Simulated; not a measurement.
# Hf2Ge3: one candidate of a structure search, part 3 of 4

Aim: relax a trial structure of Hf2Ge3 and see where it ends.

DFT PBE, scalar-relativistic, plane waves, PAW. The steps go on from the part before.

## Step 4: Final relaxation

The end of the coarse run is made exact in the group found at a tolerance of 0.06 Å and reduced to its primitive cell.

Input file input.yaml:

```yaml
crystal:
  lattice:
    - [6.2946330946, 0.0, 0.0]
    - [0.0, 6.2946330946, 0.0]
    - [0.0, 0.0, 6.2946330946]
  atoms:
    - { symbol: Hf, position: [0.25, 0.25, 0.25] }
    - { symbol: Hf, position: [0.25, 0.75, 0.75] }
    - { symbol: Hf, position: [0.75, 0.75, 0.25] }
    - { symbol: Hf, position: [0.75, 0.25, 0.75] }
    - { symbol: Ge, position: [0.0, 0.5, 0.5] }
    - { symbol: Ge, position: [0.0, 0.5, 0.0] }
    - { symbol: Ge, position: [0.5, 0.0, 0.5] }
    - { symbol: Ge, position: [0.0, 0.0, 0.5] }
    - { symbol: Ge, position: [0.5, 0.0, 0.0] }
    - { symbol: Ge, position: [0.5, 0.5, 0.0] }
basis:
  ecutwfc: 420
kpoints:
  mp_grid: { grid: [6, 6, 6] }
hamiltonian:
  xc: pbe
scf:
  occupations: { method: gaussian, width: 0.1 }
output:
  forces: true
  stress: true
  eigenvalues: true
relax:
  adjacent_minimum: "off"
  f_tol: 0.01
  max_steps: 80
  cell: { stress_tol: 0.05 }
```

Command:

```
$ dft run input.yaml --threads 1 --pin off --max-ram 2560MiB --backend cpu --events-out ev --progress --plain --runs-dir out
```

Output:

```text
Warning: RAYON_NUM_THREADS=1 ignored (pool sized by the plan → 1); use --threads N
Engine: dft, x86_64-unknown-linux-gnu
Pseudopotentials: kind: paw
Pseudopotential: Hf, paw, valence charge 26, recommended cutoff 420 eV (normal), Hf.paw
Pseudopotential: Ge, paw, valence charge 14, recommended cutoff 420 eV (normal), Ge.paw
Functional definition: PBE
  parameter kappa = 0.804
  parameter beta = 0.06672455060314922
  exchange = pbe_x(kappa = kappa, mu = beta*pi^2/3)
  correlation = pbe_c(beta = beta)
Crystal: 10 atoms, lattice volume = 249.409 Å³
Basis set: ecut = 420 eV, 4945 PW (Γ), exchange–correlation on 90×90×90 points (8 copies of the dense FFT grid, shifted against one another)
Bands: 113, of which v1, the nominal top of the filled ones, is band 94 counted from 1 (93 counted from 0)
Symmetry: 48 space group operations
Space group: Pn-3m (ITA 224), of the structure as read, at distance tolerance 6.3e-5 Å
k-points: 20 of 216
Non-local potential: Hf, projectors of the file, l = 0: 3, l = 1: 2, l = 2: 2, l = 3: 3
Non-local potential: Ge, projectors of the file, l = 0: 2, l = 1: 2, l = 2: 3, l = 3: 1
PAW form: soft (Blöchl's): semilocal exchange-correlation on the pseudo side does not see the compensation charge
PAW one-centre angular grid: Hf, 590 points (default); XC on 64 Gauss nodes
PAW one-centre angular grid: Ge, 590 points (default); XC on 64 Gauss nodes
Initial density: superposition of atomic densities (neutral atoms: chi_scale 0, normalization atom), corrected by the library's trained network
Initial wavefunctions: pseudopotential atomic-orbital guess
Functional: x = pbe(κ = 0.804, μ = 0.2195149727645171), c = pbe(β = 0.06672455060314922)
SCF iter   1: F=—  HF=-88653.103513 eV  |F-HF|=—  |Δ(HF+E_count)|=         —  Δρ=2.62e-3  dr2=2.88e-2  ethr=1.77e-3  ⟨swp⟩=5.8  Hψ=7075  notcnv=0  defer=5
preconditioner: auto → LDOS  [metal: Δε(μ)=0.032 eV  Ē_g=19.215 eV  σ=0.100 eV  W_gap=0.18  n_scr=80 (ndim 8)  ℏωp=31.5 eV  f_vac=0.085  D(μ)=6.90/eV (n_scr^D=56)  β→1.0]
SCF iter   2: F=—  HF=-88653.098788 eV  |F-HF|=—  |Δ(HF+E_count)|=   4.73e-3  Δρ=5.76e-4  dr2=5.82e-4  ethr=1.53e-5  ⟨swp⟩=2.0  Hψ=3000  notcnv=0  defer=6
SCF iter   3: F=—  HF=-88653.099229 eV  |F-HF|=—  |Δ(HF+E_count)|=   4.41e-4  Δρ=2.71e-4  dr2=1.84e-4  ethr=3.10e-7  ⟨swp⟩=2.0  Hψ=3858  notcnv=0  defer=6
SCF iter   4: F=—  HF=-88653.099122 eV  |F-HF|=—  |Δ(HF+E_count)|=   1.07e-4  Δρ=9.75e-5  dr2=1.73e-5  ethr=9.78e-8  ⟨swp⟩=2.0  Hψ=3628  notcnv=0  defer=6
SCF iter   5: F=—  HF=-88653.099005 eV  |F-HF|=—  |Δ(HF+E_count)|=   1.16e-4  Δρ=1.70e-5  dr2=8.71e-7  ethr=9.21e-9  ⟨swp⟩=2.0  Hψ=3716  notcnv=0  defer=6
SCF iter   6: F=—  HF=-88653.099005 eV  |F-HF|=—  |Δ(HF+E_count)|=   2.04e-9  Δρ=7.09e-6  dr2=1.58e-7  ethr=5.32e-11  ⟨swp⟩=9.6  Hψ=10233  notcnv=0
SCF iter   7: F=-88653.099005 eV  HF=-88653.099005 eV  |F-HF|=5.82e-11  |Δ(HF+E_count)|=   1.29e-7  Δρ=2.30e-6  dr2=1.35e-8  ethr=5.32e-11  ⟨swp⟩=4.6  Hψ=7535  notcnv=0
SCF 1 converged in 7 iterations: F = -88653.099005 eV  dr2 = 1.35e-8
relax step   1: F+E_penalty+E_count = -88653.09900508 eV  Δ(F+E_penalty+E_count) = +0.000e0 eV  max|allowed force component| = 5.782e-18 eV/Å  Δτ_max = 0.0000 Å  P = -0.418 GPa  Ω = 249.409 Å³  (7 SCF iters, dr2 threshold 1.00e-7 eV, accepted)
Crystal: 10 atoms, lattice volume = 246.355 Å³
Basis set: ecut = 420 eV, 4801 PW (Γ), exchange–correlation on 90×90×90 points (8 copies of the dense FFT grid, shifted against one another)
Initial density: handed on by an earlier stage of this run
Initial wavefunctions: those handed on with the density
iter 1 solved again at ethr=1.96e-6 eV; its pass at ethr=3.10e-3 eV (dr2=3.68e-3 eV) is discarded
SCF iter   1: F=—  HF=-88653.099856 eV  |F-HF|=—  |Δ(HF+E_count)|=         —  Δρ=7.47e-4  dr2=2.81e-3  ethr=1.96e-6  ⟨swp⟩=2.0  Hψ=9229  notcnv=0
preconditioner: auto → LDOS  [metal: Δε(μ)=0.044 eV  Ē_g=19.220 eV  σ=0.100 eV  W_gap=0.24  n_scr=80 (ndim 8)  ℏωp=31.7 eV  f_vac=0.076  D(μ)=6.72/eV (n_scr^D=32)  β→1.0]
SCF iter   2: F=—  HF=-88653.099130 eV  |F-HF|=—  |Δ(HF+E_count)|=   7.27e-4  Δρ=2.51e-4  dr2=1.31e-4  ethr=1.49e-6  ⟨swp⟩=2.0  Hψ=3822  notcnv=0
SCF iter   3: F=—  HF=-88653.099060 eV  |F-HF|=—  |Δ(HF+E_count)|=   7.00e-5  Δρ=1.60e-4  dr2=5.03e-5  ethr=6.96e-8  ⟨swp⟩=2.0  Hψ=3828  notcnv=0
SCF iter   4: F=—  HF=-88653.099011 eV  |F-HF|=—  |Δ(HF+E_count)|=   4.83e-5  Δρ=4.42e-5  dr2=6.67e-6  ethr=2.67e-8  ⟨swp⟩=2.0  Hψ=3817  notcnv=0
SCF iter   5: F=-88653.099008 eV  HF=-88653.099008 eV  |F-HF|=4.15e-7  |Δ(HF+E_count)|=   2.84e-6  Δρ=1.04e-5  dr2=3.44e-7  ethr=2.32e-10  ⟨swp⟩=3.1  Hψ=9848  notcnv=0
SCF 2 converged in 5 iterations: F = -88653.099008 eV  dr2 = 3.44e-7
relax step   2: F+E_penalty+E_count = -88653.09900796 eV  Δ(F+E_penalty+E_count) = -2.876e-6 eV  max|allowed force component| = 3.759e-17 eV/Å  Δτ_max = 0.0000 Å  P = +0.482 GPa  Ω = 246.355 Å³  energy of the carried Pulay correction = +5.338e-4 eV  (5 SCF iters, dr2 threshold 4.36e-7 eV, rejected (line search))
Crystal: 10 atoms, lattice volume = 247.982 Å³
iter 1 solved again at ethr=5.60e-7 eV; its pass at ethr=3.10e-3 eV (dr2=1.05e-3 eV) is discarded
SCF iter   1: F=—  HF=-88653.101446 eV  |F-HF|=—  |Δ(HF+E_count)|=         —  Δρ=3.94e-4  dr2=7.91e-4  ethr=5.60e-7  ⟨swp⟩=2.0  Hψ=9058  notcnv=0
preconditioner: auto → LDOS  [metal: Δε(μ)=0.037 eV  Ē_g=19.218 eV  σ=0.100 eV  W_gap=0.20  n_scr=80 (ndim 8)  ℏωp=31.6 eV  f_vac=0.078  D(μ)=6.81/eV (n_scr^D=32)  β→1.0]
SCF iter   2: F=—  HF=-88653.101245 eV  |F-HF|=—  |Δ(HF+E_count)|=   2.01e-4  Δρ=1.27e-4  dr2=3.35e-5  ethr=4.21e-7  ⟨swp⟩=2.5  Hψ=3761  notcnv=0
SCF iter   3: F=—  HF=-88653.101238 eV  |F-HF|=—  |Δ(HF+E_count)|=   6.48e-6  Δρ=8.15e-5  dr2=1.34e-5  ethr=1.78e-8  ⟨swp⟩=2.0  Hψ=3828  notcnv=0
SCF iter   4: F=—  HF=-88653.101140 eV  |F-HF|=—  |Δ(HF+E_count)|=   9.80e-5  Δρ=1.63e-5  dr2=1.05e-6  ethr=7.15e-9  ⟨swp⟩=2.0  Hψ=3818  notcnv=0
SCF iter   5: F=—  HF=-88653.101140 eV  |F-HF|=—  |Δ(HF+E_count)|=   2.16e-7  Δρ=3.43e-6  dr2=4.47e-8  ethr=5.60e-10  ⟨swp⟩=2.0  Hψ=3822  notcnv=0
SCF iter   6: F=—  HF=-88653.101140 eV  |F-HF|=—  |Δ(HF+E_count)|=   2.55e-9  Δρ=4.53e-7  dr2=9.96e-10  ethr=2.38e-11  ⟨swp⟩=2.0  Hψ=4068  notcnv=0
SCF iter   7: F=—  HF=-88653.101140 eV  |F-HF|=—  |Δ(HF+E_count)|=  4.37e-11  Δρ=2.97e-7  dr2=2.01e-10  ethr=1.00e-12  ⟨swp⟩=5.0  Hψ=8839  notcnv=0
SCF iter   8: F=-88653.101140 eV  HF=-88653.101140 eV  |F-HF|=5.82e-11  |Δ(HF+E_count)|=  2.62e-10  Δρ=6.40e-8  dr2=1.03e-11  ethr=1.00e-12  ⟨swp⟩=4.5  Hψ=7491  notcnv=0
SCF 3 converged in 8 iterations: F = -88653.101140 eV  dr2 = 1.03e-11
relax step   3: F+E_penalty+E_count = -88653.10113982 eV  Δ(F+E_penalty+E_count) = -2.135e-3 eV  max|allowed force component| = 4.718e-17 eV/Å  Δτ_max = 0.0000 Å  P = -0.004 GPa  Ω = 247.982 Å³  energy of the carried Pulay correction = +2.485e-4 eV  (8 SCF iters, accepted)
Initial wavefunctions: pseudopotential atomic-orbital guess (no wavefunctions were taken with the density)
iter 1 solved again at ethr=8.18e-8 eV; its pass at ethr=3.10e-3 eV (dr2=1.54e-4 eV) is discarded
SCF iter   1: F=—  HF=-88653.100943 eV  |F-HF|=—  |Δ(HF+E_count)|=         —  Δρ=5.66e-6  dr2=1.29e-8  ethr=8.18e-8  ⟨swp⟩=3.8  Hψ=12071  notcnv=0
eigensolver tolerance schedule: the retry pair's looser diagonalisation over-reported the residual by 11903.84 of it (diagonalisation noise at 0.46 of the residual, at the tolerance the schedule requests for it); recorded, not acted on — ethr = c·dr2/N_el stays at c = 1.0e-1
preconditioner: auto → LDOS  [metal: Δε(μ)=0.039 eV  Ē_g=19.214 eV  σ=0.100 eV  W_gap=0.21  n_scr=80 (ndim 8)  ℏωp=31.6 eV  f_vac=0.078  D(μ)=6.82/eV (n_scr^D=32)  β→1.0]
SCF iter   2: F=—  HF=-88653.100854 eV  |F-HF|=—  |Δ(HF+E_count)|=   8.89e-5  Δρ=5.84e-6  dr2=5.88e-8  ethr=6.87e-12  ⟨swp⟩=3.4  Hψ=6110  notcnv=0
SCF iter   3: F=—  HF=-88653.100854 eV  |F-HF|=—  |Δ(HF+E_count)|=   1.24e-7  Δρ=1.48e-6  dr2=4.77e-9  ethr=6.87e-12  ⟨swp⟩=3.0  Hψ=5395  notcnv=0
SCF iter   4: F=—  HF=-88653.100854 eV  |F-HF|=—  |Δ(HF+E_count)|=   4.54e-9  Δρ=2.72e-7  dr2=1.48e-10  ethr=2.54e-12  ⟨swp⟩=2.0  Hψ=4138  notcnv=0
SCF iter   5: F=-88653.100854 eV  HF=-88653.100854 eV  |F-HF|=1.46e-11  |Δ(HF+E_count)|=  8.73e-11  Δρ=7.28e-8  dr2=1.33e-11  ethr=1.00e-12  ⟨swp⟩=4.8  Hψ=8238  notcnv=0
SCF 4 converged in 5 iterations: F = -88653.100854 eV  dr2 = 1.33e-11
relax step   4: F+E_penalty+E_count = -88653.10085357 eV  Δ(F+E_penalty+E_count) = +2.863e-4 eV  max|allowed force component| = 4.672e-17 eV/Å  Δτ_max = 0.0000 Å  P = -0.004 GPa  Ω = 247.982 Å³  stress off target by 3.92e-3 GPa  SCF on the basis re-selected at this cell (its energy is not comparable with the rows above)  (5 SCF iters)
basis re-selected at this cell: Δ(F+E_penalty+E_count) = +2.863e-4 eV, ΔP = +0.000 GPa vs the last step (what re-selecting the basis moved, of the pressure what is left beyond the Pulay correction that the steps carried, after the strain that the cell walked since its last selection, with what the two solves' SCF thresholds leave and, on support functions, any second-order correction that the steps lacked; it is no measure of the basis error at this ecutwfc). This SCF's stress stands 3.92e-3 GPa from its target on what of the cell is left free (relax.cell.stress_tol is 5.00e-2 GPa) and its largest allowed force component is 4.67e-17 eV/Å (relax.f_tol is 1.00e-2 eV/Å): within both
SCF converged after 5 iterations
Free energy (F): -88653.100854 eV
Harris-Foulkes:  -88653.100854 eV  (|F-HF|=1.46e-11)
Internal energy: -88653.066760 eV  (E = F + TS)
E sigma→0 (E₀):  -88653.083807 eV
Entropy (-TS):   -0.034093 eV (-3.409 meV/atom)
Fermi energy:    11.379266 eV
--- Per-component energies (eV) ---
  E_band       = -1432.205842
  E_kinetic    = 2353.741152
  E_local      = -40520.873238  (includes V_loc(G=0)·N_el)
  E_nonlocal   = -2473.695114
  E_hartree    = 18410.948191
  E_xc         = -1649.008702
  E_vxc        = -1446.113098  (∫ρ·V_xc dr)
  E_paw        = -39819.295855  (= ΣΔE_a)
  E_vpaw       = 3832.837163  (= ΣTr[D̂ρ^β])
  E_aug_tail   = 0.001389  (compensation charges beyond the density's cutoff)
  E_ewald      = -24954.884584
  E_smearing   = -0.034093  (= −TS)
  E_closure    = -0.000000  (closes the sum)
  Σ components = -88653.100854   (vs F -88653.100854, Δ=0.00e0)
--- Forces (eV/Å), atoms counted from 1 ---
  atom   1  Hf    -0.00000000     0.00000000     0.00000000
  atom   2  Hf     0.00000000     0.00000000     0.00000000
  atom   3  Hf     0.00000000    -0.00000000    -0.00000000
  atom   4  Hf     0.00000000    -0.00000000     0.00000000
  atom   5  Ge     0.00000000     0.00000000    -0.00000000
  atom   6  Ge    -0.00000000     0.00000000     0.00000000
  atom   7  Ge    -0.00000000     0.00000000    -0.00000000
  atom   8  Ge    -0.00000000     0.00000000     0.00000000
  atom   9  Ge     0.00000000     0.00000000     0.00000000
  atom  10  Ge    -0.00000000    -0.00000000    -0.00000000
  max |Σ_I F_I| component: 4.63e-18 eV/Å
--- Stress (GPa, compression-positive) ---
       -0.003916       0.000000       0.000000
        0.000000      -0.003916       0.000000
        0.000000      -0.000000      -0.003916
  P = ⅓ Tr σ = -0.0039 GPa (-0.039 kbar)
--- Band table (eV; the first three rows and the last of 20) ---
  k-point 0: bands = ["-51.3550", "-51.3545", "-51.3545", "-51.3545", "-20.0744", "-20.0612", "-20.0612", "-20.0612", "-20.0144", "-20.0144", "-19.9973", "-19.9973", "-19.9973", "-19.9916", "-19.9916", "-19.9916", "-12.7543", "-12.7386", "-12.7386", "-12.7326", "-12.7326", "-12.7326", "-12.7178", "-12.7178", "-12.7178", "-12.6935", "-12.6935", "-12.6613", "-12.6613", "-12.6613", "-12.6607", "-12.6605", "-12.6605", "-12.6605", "-12.6503", "-12.6503", "-12.6503", "-12.6498", "-12.6498", "-12.6498", "-12.6364", "-12.6180", "-12.6180", "-12.6082", "-12.6082", "-12.6044", "-1.3651", "-1.3621", "-1.3621", "-1.3621", "-1.3533", "-1.3533", "-1.3491", "-1.3491", "-1.3491", "-1.3488", "-1.3488", "-1.3488", "-1.3239", "-1.3239", "-1.3215", "-1.3215", "-1.3215", "-1.3178", "-1.3178", "-1.3178", "-1.3062", "-1.2921", "-1.2921", "-1.2921", "-1.2911", "-1.2899", "-1.2899", "-1.2899", "0.6489", "2.8822", "2.8822", "3.8017", "3.8017", "5.4162", "6.3996", "6.3996", "6.3996", "8.9524", "8.9524", "8.9524", "9.0400", "9.0400", "9.0400", "10.4383", "11.0383", "11.0383", "11.0383", "11.5743", "11.5743", "11.5743", "11.7793", "11.7793", "11.7793", "12.3544", "12.3544", "13.2381", "13.2381", "13.2381", "13.4539", "13.4539", "13.4539", "13.7462", "15.8462", "15.8462", "15.8462", "16.4454", "16.4454"]
  k-point 1: bands = ["-51.3550", "-51.3546", "-51.3545", "-51.3545", "-20.0735", "-20.0621", "-20.0612", "-20.0612", "-20.0132", "-20.0129", "-19.9984", "-19.9970", "-19.9970", "-19.9931", "-19.9919", "-19.9919", "-12.7524", "-12.7390", "-12.7351", "-12.7316", "-12.7315", "-12.7315", "-12.7187", "-12.7187", "-12.7187", "-12.6957", "-12.6917", "-12.6629", "-12.6610", "-12.6610", "-12.6606", "-12.6602", "-12.6602", "-12.6598", "-12.6510", "-12.6509", "-12.6509", "-12.6506", "-12.6500", "-12.6500", "-12.6356", "-12.6196", "-12.6178", "-12.6095", "-12.6080", "-12.6051", "-1.3649", "-1.3623", "-1.3621", "-1.3621", "-1.3530", "-1.3530", "-1.3493", "-1.3491", "-1.3490", "-1.3490", "-1.3488", "-1.3488", "-1.3238", "-1.3235", "-1.3217", "-1.3213", "-1.3213", "-1.3182", "-1.3180", "-1.3180", "-1.3054", "-1.2932", "-1.2921", "-1.2921", "-1.2910", "-1.2900", "-1.2899", "-1.2899", "0.7525", "2.6487", "2.9269", "3.7142", "3.8584", "5.0492", "6.5055", "6.5055", "7.0586", "8.6554", "8.6554", "9.1014", "9.1014", "9.1362", "9.1630", "10.1434", "10.5851", "10.5851", "11.2571", "11.4432", "11.8337", "11.8337", "11.9060", "12.1638", "12.2215", "12.2215", "12.4042", "13.0422", "13.1667", "13.3181", "13.3181", "13.5752", "13.5752", "14.3518", "15.0749", "15.7680", "15.7680", "16.4282", "16.6667"]
  k-point 2: bands = ["-51.3549", "-51.3547", "-51.3545", "-51.3545", "-20.0711", "-20.0645", "-20.0612", "-20.0612", "-20.0101", "-20.0088", "-20.0015", "-19.9974", "-19.9963", "-19.9963", "-19.9926", "-19.9926", "-12.7481", "-12.7406", "-12.7290", "-12.7286", "-12.7286", "-12.7267", "-12.7211", "-12.7211", "-12.7203", "-12.7025", "-12.6864", "-12.6692", "-12.6609", "-12.6609", "-12.6591", "-12.6591", "-12.6585", "-12.6580", "-12.6530", "-12.6527", "-12.6526", "-12.6526", "-12.6502", "-12.6502", "-12.6330", "-12.6237", "-12.6169", "-12.6123", "-12.6077", "-12.6063", "-1.3643", "-1.3628", "-1.3621", "-1.3621", "-1.3523", "-1.3521", "-1.3500", "-1.3500", "-1.3490", "-1.3490", "-1.3488", "-1.3488", "-1.3235", "-1.3223", "-1.3223", "-1.3209", "-1.3209", "-1.3193", "-1.3185", "-1.3185", "-1.3031", "-1.2961", "-1.2921", "-1.2921", "-1.2908", "-1.2902", "-1.2900", "-1.2900", "1.0555", "2.1111", "3.0576", "3.5024", "4.0228", "4.6200", "6.8025", "6.8025", "8.0831", "8.0831", "8.1685", "9.1946", "9.1946", "9.4444", "9.6751", "9.7131", "10.0937", "10.0937", "11.0243", "11.0420", "12.0629", "12.2313", "12.2313", "12.2655", "12.5457", "12.7021", "12.7021", "12.7069", "12.9829", "13.4841", "13.4841", "13.9657", "13.9866", "13.9866", "15.1943", "15.2467", "15.2467", "16.3565", "16.4385"]
  k-point 19: bands = ["-51.3547", "-51.3547", "-51.3547", "-51.3546", "-20.0733", "-20.0622", "-20.0622", "-20.0622", "-20.0103", "-20.0103", "-20.0103", "-19.9929", "-19.9929", "-19.9929", "-19.9920", "-19.9920", "-12.7306", "-12.7285", "-12.7285", "-12.7256", "-12.7128", "-12.7128", "-12.7093", "-12.7093", "-12.7093", "-12.7078", "-12.7078", "-12.7078", "-12.6632", "-12.6632", "-12.6632", "-12.6619", "-12.6619", "-12.6619", "-12.6549", "-12.6549", "-12.6549", "-12.6462", "-12.6462", "-12.6462", "-12.6209", "-12.6209", "-12.6209", "-12.6194", "-12.6194", "-12.6194", "-1.3647", "-1.3627", "-1.3627", "-1.3627", "-1.3523", "-1.3523", "-1.3523", "-1.3486", "-1.3486", "-1.3486", "-1.3480", "-1.3480", "-1.3232", "-1.3232", "-1.3232", "-1.3219", "-1.3219", "-1.3179", "-1.3179", "-1.3179", "-1.2965", "-1.2965", "-1.2965", "-1.2911", "-1.2911", "-1.2911", "-1.2909", "-1.2870", "2.2592", "2.2592", "2.2592", "3.2402", "3.2402", "3.2402", "7.3212", "8.5981", "8.7414", "8.7414", "8.7414", "9.1919", "9.1919", "9.6371", "9.6371", "9.6371", "11.4483", "11.4483", "11.4483", "11.8385", "11.8385", "11.8385", "12.0351", "12.0351", "12.0740", "12.1210", "12.1210", "12.1210", "12.6430", "12.6430", "12.8206", "12.8206", "12.8206", "13.4611", "13.4611", "13.4611", "16.1673", "16.1673", "16.1673"]
--- Relaxed structure (3 steps of the walk, 2 accepted, 1 SCFs on fresh bases) ---
  F+E_penalty+E_count = -88653.10085357 eV   max|allowed force component| = 4.672e-17 eV/Å   (the final SCF, on the basis selected at the relaxed cell)
  cell:  # Å, volume = 247.9820 Å³
    - [6.282609475567117, 2.5679065925163143e-34, 0.0]
    - [2.5679065925163143e-34, 6.282609475567117, 0.0]
    - [0.0, 0.0, 6.282609475567117]
  atoms:
    - { symbol: Hf, position: [0.25, 0.25, 0.25] }
    - { symbol: Hf, position: [0.25, 0.75, 0.75] }
    - { symbol: Hf, position: [0.75, 0.75, 0.25] }
    - { symbol: Hf, position: [0.75, 0.25, 0.75] }
    - { symbol: Ge, position: [-2.1911470998179524e-38, 0.5, 0.5] }
    - { symbol: Ge, position: [-2.1911470998179524e-38, 0.5, 7.103300507226616e-36] }
    - { symbol: Ge, position: [0.5, 9.561369162839569e-38, 0.5] }
    - { symbol: Ge, position: [-2.1911470998175202e-38, 9.56136916284009e-38, 0.5] }
    - { symbol: Ge, position: [0.5, -2.030197385576379e-35, -1.839368392701362e-35] }
    - { symbol: Ge, position: [0.5, 0.5, 5.191026674658598e-36] }
```

Wall time 3.3 min (1 thread of Intel Xeon at 2.70GHz, shared host); peak memory 0.81 GiB.

The steps of the relaxation:

| step | energy from step 1 (eV/cell) | largest force component (eV/Å) | pressure (GPa) | volume (Å³) |
| --- | --- | --- | --- | --- |
| 1 | 0.0000 | 0.0000 | -0.42 | 249.41 |
| 2 | 0.0000 | 0.0000 | 0.48 | 246.35 |
| 3 | -0.0021 | 0.0000 | 0.00 | 247.98 |
| 4 | -0.0018 | 0.0000 | 0.00 | 247.98 |

Step 1 is the start. Step 4 repeats the geometry before it on a plane-wave basis chosen anew for that cell, so its energy need not be comparable with the rows above. Step 2 was tried and not accepted.

|  | before | after | change |
| --- | --- | --- | --- |
| a (Å) | 6.295 | 6.283 | -0.2 % |
| b (Å) | 6.295 | 6.283 | -0.2 % |
| c (Å) | 6.295 | 6.283 | -0.2 % |
| volume (Å³/atom) | 24.94 | 24.80 | -0.6 % |
| shortest distance (Å) | 2.726 | 2.720 | -0.2 % |
| space group (0.01 Å) | Pn-3m | Pn-3m | same |

The run keeps the 48 symmetry operations of the start, so it could not have lowered the symmetry.

[end of part 3 of 4]
